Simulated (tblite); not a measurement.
# CH5B2Cl (SMILES BCBCl) at GFN1-xTB

Aim: the electronic atomisation energy of CH5B2Cl at GFN1-xTB, from 5 runs. 

Program for the calculation: tblite 0.8.0.

21 further runs of the same task are left out: 21 set aside as unsound or not needed.

## Step 1: The system as given

CH5B2Cl has 9 atoms, charge 0, and is taken as a singlet. SMILES: `BCBCl`. The shape was relaxed beforehand at GFN1-xTB. This is one conformer, not always the lowest.

Bond lengths: B1–C2 1.562 Å, C2–B3 1.571 Å, B3–Cl4 1.743 Å, B1–H5 1.186 Å, B1–H6 1.185 Å, C2–H7 1.092 Å, C2–H8 1.090 Å, B3–H9 1.186 Å. Some angles: B1–C2–B3 107.0°, C2–B3–Cl4 120.1°, B1–C2–H7 110.1°, B1–C2–H8 111.4°, B3–C2–H7 107.9°, B3–C2–H8 110.6°, C2–B1–H5 120.4°, C2–B1–H6 120.5°, C2–B3–H9 121.4°, Cl4–B3–H9 118.5°.

## Step 2: Vibrational wavenumbers at GFN1-xTB

Input file molecule.xyz:

```xyz
9

B     -0.675149     1.135336     0.031469
C      0.207938    -0.006089     0.628555
B      0.571370    -0.971944    -0.556099
Cl    -0.369537    -2.413444    -0.828571
H     -0.171514     2.064913    -0.505117
H     -1.857068     1.070092     0.082349
H      1.139045     0.406710     1.021477
H     -0.319512    -0.546225     1.415226
H      1.474437    -0.739340    -1.289289
```

Input file job.py:

```python
import json
import numpy as np
from tblite.interface import Calculator
from tblite.interface import symbols_to_numbers
from ase.data import atomic_masses

symbols = list(map(str, np.loadtxt("molecule.xyz", skiprows=2, usecols=0, dtype=str, ndmin=1)))
numbers = np.array(symbols_to_numbers(symbols))
positions = np.loadtxt("molecule.xyz", skiprows=2, usecols=(1, 2, 3), ndmin=2) / 0.5291772

tb = Calculator("GFN1-xTB", numbers, positions, charge=0, uhf=0)
tb.set("verbosity", 0)
tb.set("accuracy", 0.01)
sp = tb.singlepoint()
h = 0.005  # bohr
n = positions.size
H, D = np.zeros((n, n)), np.zeros((n, 3))
for a in range(n):
    g, d = [], []
    for sign in (1, -1):
        x = positions.ravel().copy()
        x[a] += sign * h
        tb.update(x.reshape(-1, 3))
        y = tb.singlepoint()
        g.append(y.get('gradient').ravel())
        d.append(y.get('dipole'))
    H[a], D[a] = (g[0] - g[1]) / (2 * h), (d[0] - d[1]) / (2 * h)
mass = np.repeat(atomic_masses[numbers], 3)
H = (H + H.T) / 2 / np.sqrt(np.outer(mass, mass))
# project out translations and rotations
com = positions - atomic_masses[numbers] @ positions / atomic_masses[numbers].sum()
T = [np.tile(v, len(numbers)) for v in np.eye(3)] + [np.cross(com, v).ravel() for v in np.eye(3)]
U, sv, _ = np.linalg.svd((np.array(T) * np.sqrt(mass)).T)
Q = U[:, (sv > 1e-3 * sv.max()).sum():]
w, V = np.linalg.eigh(Q.T @ H @ Q)
freq = np.sign(w) * np.sqrt(np.abs(w)) * 5140.487
inten = (((Q @ V).T / np.sqrt(mass)) @ D) ** 2
inten = inten.sum(axis=1) * 974.88
print(f"E = {sp.get('energy'):.8f} Eh, max gradient {np.abs(sp.get('gradient')).max():.2e} Eh/bohr")
print("mode   frequency/cm^-1   IR/(km/mol)")
for i, (v, s) in enumerate(zip(freq, inten), 1):
    print(f"{i:4d} {v:14.2f} {s:14.3f}")
zpe = freq[freq > 0].sum() / 2 / 219474.63
print(f"imaginary modes: {(freq < -10).sum()}, zero-point energy {zpe:.6f} Eh = {zpe * 2625.4996:.4f} kJ/mol")
out = {k: np.asarray(sp.get(k)).tolist() for k in ("energy", "gradient", "charges", "dipole", "orbital-energies", "orbital-occupations")}
out.update(symbols=symbols, positions=(positions * 0.529177210903).tolist(), frequencies=freq.tolist(), intensities=inten.tolist(), zpe=zpe)
json.dump(out, open("results.json", "w"))
```

On the command line:

```bash
$ python job.py
```

The program printed:

```text
E = -11.85672066 Eh, max gradient 2.10e-05 Eh/bohr
mode   frequency/cm^-1   IR/(km/mol)
   1          52.68          0.239
   2         168.61          1.401
   3         230.81          0.729
   4         317.76          3.992
   5         686.04         21.187
   6         699.19         12.755
   7         756.67         19.276
   8         852.72         57.270
   9         932.41         70.169
  10         987.95         61.732
  11        1011.76        116.780
  12        1068.21        298.814
  13        1084.07         64.327
  14        1146.18        366.850
  15        1229.18        112.648
  16        1437.36          4.911
  17        2541.81        149.721
  18        2547.15        126.970
  19        2582.51        170.388
  20        3017.18          2.373
  21        3058.37         10.863
imaginary modes: 0, zero-point energy 0.060163 Eh = 157.9587 kJ/mol
```

It took 0.43 s on 1 thread of Intel Xeon at 2.70GHz, shared host.

## Step 3: The B atom: the energy at GFN1-xTB

Input file calc.py:

```python
"""GFN1-xTB single point"""
import json
import numpy as np
from tblite.interface import Calculator

symbols = ["B"]
numbers = np.array([5])
positions = np.array([  # bohr
    [0.000000, 0.000000, 0.000000],
])

calc = Calculator("GFN1-xTB", numbers, positions, charge=0, uhf=1)
calc.set("verbosity", 0)
calc.set("accuracy", 0.1)
calc.add("spin-polarization", 1.0)
sp = calc.singlepoint()

print(f"Total energy: {sp.get('energy') * 2625.4996:.8f} kJ/mol")
eps = np.atleast_2d(sp.get("orbital-energies")) * 27.211386
occ = np.atleast_2d(sp.get("orbital-occupations"))
filled = occ.sum(axis=0) if eps.shape[0] == 1 else occ[0]
homo = np.nonzero(filled > 0.5)[0].max()
print(f"HOMO {eps[0, homo]:.4f} eV")
if homo + 1 < eps.shape[1]:
    print(f"LUMO {eps[0, homo + 1]:.4f} eV, gap {eps[0, homo + 1] - eps[0, homo]:.4f} eV")
mu = sp.get("dipole") * 2.541746
print(f"dipole: {np.linalg.norm(mu):.4f} D, components " + " ".join(f"{c:.4f}" for c in mu))
q = sp.get("charges")
print("Charges:", " ".join(f"{s}{i + 1}={c:+.4f}" for i, (s, c) in enumerate(zip(symbols, q))))
out = {k: np.asarray(sp.get(k)).tolist() for k in ("energy", "gradient", "charges", "dipole", "orbital-energies", "orbital-occupations")}
out.update(symbols=symbols, positions=(positions * 0.529177210903).tolist())
json.dump(out, open("results.json", "w"))
```

Run the same way, it converges to -1.20966 Eh (log not shown).

## Step 4: The C atom: the energy at GFN1-xTB

Input file xtb_job.py:

```python
import json
import numpy as np
from tblite.interface import Calculator
from tblite.interface import symbols_to_numbers

geometry = """
C      0.000000     0.000000     0.000000
"""
lines = [l.split() for l in geometry.strip().splitlines()]
symbols = [l[0] for l in lines]
numbers = np.array(symbols_to_numbers(symbols))
positions = np.array([l[1:4] for l in lines], float) / 0.52917721

calculator = Calculator("GFN1-xTB", numbers, positions, charge=0, uhf=2)
calculator.set("accuracy", 0.1)
calculator.add("spin-polarization", 1.0)
res = calculator.singlepoint()

print(f"Total energy: {res.get('energy') * 27.211386:.8f} eV")
eps = np.atleast_2d(res.get("orbital-energies")) * 27.211386
occ = np.atleast_2d(res.get("orbital-occupations"))
filled = occ.sum(axis=0) if eps.shape[0] == 1 else occ[0]
homo = np.nonzero(filled > 0.5)[0].max()
print(f"HOMO {eps[0, homo]:.4f} eV")
if homo + 1 < eps.shape[1]:
    print(f"LUMO {eps[0, homo + 1]:.4f} eV, gap {eps[0, homo + 1] - eps[0, homo]:.4f} eV")
mu = res.get("dipole") * 2.541746
print(f"dipole: {np.linalg.norm(mu):.4f} D, components " + " ".join(f"{c:.4f}" for c in mu))
q = res.get("charges")
print("Charges:", " ".join(f"{s}{i + 1}={c:+.4f}" for i, (s, c) in enumerate(zip(symbols, q))))
out = {k: np.asarray(res.get(k)).tolist() for k in ("energy", "gradient", "charges", "dipole", "orbital-energies", "orbital-occupations")}
out.update(symbols=symbols, positions=(positions * 0.529177210903).tolist())
json.dump(out, open("results.json", "w"))
```

Run the same way, it converges to -1.78467 Eh (log not shown).

## Step 5: The Cl atom: a single-point energy at GFN1-xTB

Input file script.py:

```python
# GFN1-xTB single point
import json
import numpy as np
from tblite.interface import Calculator
from tblite.interface import symbols_to_numbers

geometry = """
Cl     0.000000     0.000000     0.000000
"""
lines = [l.split() for l in geometry.strip().splitlines()]
symbols = [l[0] for l in lines]
numbers = np.array(symbols_to_numbers(symbols))
positions = np.array([l[1:4] for l in lines], float) / 0.5291772

calculator = Calculator("GFN1-xTB", numbers, positions, charge=0, uhf=1)
calculator.set("verbosity", 0)
calculator.set("accuracy", 0.1)
calculator.add("spin-polarization", 1.0)
res = calculator.singlepoint()

print(f"total energy: {res.get('energy') * 27.211386:.8f} eV")
eps = np.atleast_2d(res.get("orbital-energies")) * 27.211386
occ = np.atleast_2d(res.get("orbital-occupations"))
filled = occ.sum(axis=0) if eps.shape[0] == 1 else occ[0]
homo = np.nonzero(filled > 0.5)[0].max()
print("  MO   occupation   energy/eV")
for i in range(max(0, homo - 4), min(eps.shape[1], homo + 5)):
    print(f"{i + 1:4d} {filled[i]:10.4f} {eps[0, i]:12.4f}")
mu = res.get("dipole") * 2.541746
print(f"Dipole moment: {np.linalg.norm(mu):.4f} D, components " + " ".join(f"{c:.4f}" for c in mu))
q = res.get("charges")
print("Charges:", " ".join(f"{s}{i + 1}={c:+.4f}" for i, (s, c) in enumerate(zip(symbols, q))))
out = {k: np.asarray(res.get(k)).tolist() for k in ("energy", "gradient", "charges", "dipole", "orbital-energies", "orbital-occupations")}
out.update(symbols=symbols, positions=(positions * 0.529177210903).tolist())
json.dump(out, open("results.json", "w"))
```

On the command line:

```bash
$ python script.py
```

The program printed:

```text
total energy: -113.59063677 eV
  MO   occupation   energy/eV
   1     1.0000     -24.9342
   2     1.0000     -13.3205
   3     1.0000     -13.3205
   4     1.0000     -13.3205
   5     0.0000      -1.5346
   6     0.0000      -1.5346
   7     0.0000      -1.5346
   8     0.0000      -1.5346
Dipole moment: 0.0000 D, components 0.0000 0.0000 0.0000
Charges: Cl1=+0.0000
```

Run time: 0.18 s. Hardware: 1 thread of Intel Xeon at 2.70GHz, shared host.

## Step 6: The H atom: the energy at GFN1-xTB

Input file job.py:

```python
# GFN1-xTB single point
import json
import numpy as np
from tblite.interface import Calculator

symbols = ["H"]
numbers = np.array([1])
positions = np.array([
    [0.000000, 0.000000, 0.000000],
]) / 0.529177210903

calc = Calculator("GFN1-xTB", numbers, positions, charge=0, uhf=1)
calc.set("accuracy", 0.1)
calc.add("spin-polarization", 1.0)
result = calc.singlepoint()

print(f"Total energy: {result.get('energy') * 2625.4996:.8f} kJ/mol")
eps = np.atleast_2d(result.get("orbital-energies")) * 27.211386
occ = np.atleast_2d(result.get("orbital-occupations"))
filled = occ.sum(axis=0) if eps.shape[0] == 1 else occ[0]
homo = np.nonzero(filled > 0.5)[0].max()
print(f"HOMO {eps[0, homo]:.4f} eV")
if homo + 1 < eps.shape[1]:
    print(f"LUMO {eps[0, homo + 1]:.4f} eV, gap {eps[0, homo + 1] - eps[0, homo]:.4f} eV")
mu = result.get("dipole") * 2.541746
print(f"dipole: {np.linalg.norm(mu):.4f} D, components " + " ".join(f"{c:.4f}" for c in mu))
q = result.get("charges")
print("Charges:", " ".join(f"{s}{i + 1}={c:+.4f}" for i, (s, c) in enumerate(zip(symbols, q))))
out = {k: np.asarray(result.get(k)).tolist() for k in ("energy", "gradient", "charges", "dipole", "orbital-energies", "orbital-occupations")}
out.update(symbols=symbols, positions=(positions * 0.529177210903).tolist())
json.dump(out, open("results.json", "w"))
```

Run the same way, it converges to -0.43724 Eh (log not shown).

## Step 7: What came out

Level: GFN1-xTB.

| quantity | value |
| --- | --- |
| molecule: total energy | -11.85672 Eh |
| molecule: dipole moment | 1.38 D |
| molecule: HOMO energy | -12.08 eV |
| molecule: LUMO energy | -8.13 eV |
| molecule: HOMO–LUMO gap | 3.95 eV |
| molecule: largest force on an atom | 0.001 eV/Å |
| molecule: lowest harmonic wavenumber | 53 cm⁻¹ |
| molecule: highest harmonic wavenumber | 3058 cm⁻¹ |
| molecule: zero-point energy | 158.0 kJ/mol |
| B atom: total energy | -1.20966 Eh |
| B atom: dipole moment | 0.00 D |
| B atom: HOMO energy (as the program lists it) | -13.09 eV |
| B atom: LUMO energy (as the program lists it) | -8.14 eV |
| B atom: largest force on an atom | 0.000 eV/Å |
| C atom: total energy | -1.78467 Eh |
| C atom: dipole moment | 0.00 D |
| C atom: HOMO energy (as the program lists it) | -11.29 eV |
| C atom: largest force on an atom | 0.000 eV/Å |
| Cl atom: total energy | -4.17438 Eh |
| Cl atom: dipole moment | 0.00 D |
| Cl atom: HOMO energy (as the program lists it) | -13.32 eV |
| Cl atom: LUMO energy (as the program lists it) | -1.53 eV |
| Cl atom: largest force on an atom | 0.000 eV/Å |
| H atom: total energy | -0.43724 Eh |
| H atom: dipole moment | 0.00 D |
| H atom: HOMO energy (as the program lists it) | -12.87 eV |
| electronic atomisation energy | 35.161 eV |

In words: Taking the molecule apart into free atoms costs 35.16 eV (811 kcal/mol), before zero-point energy and without spin-orbit coupling. Tight-binding and semi-empirical models aren't fitted to free atoms, so this value can be far from the true one. All 21 modes (molecule) are real, so the shape is a minimum at this level.
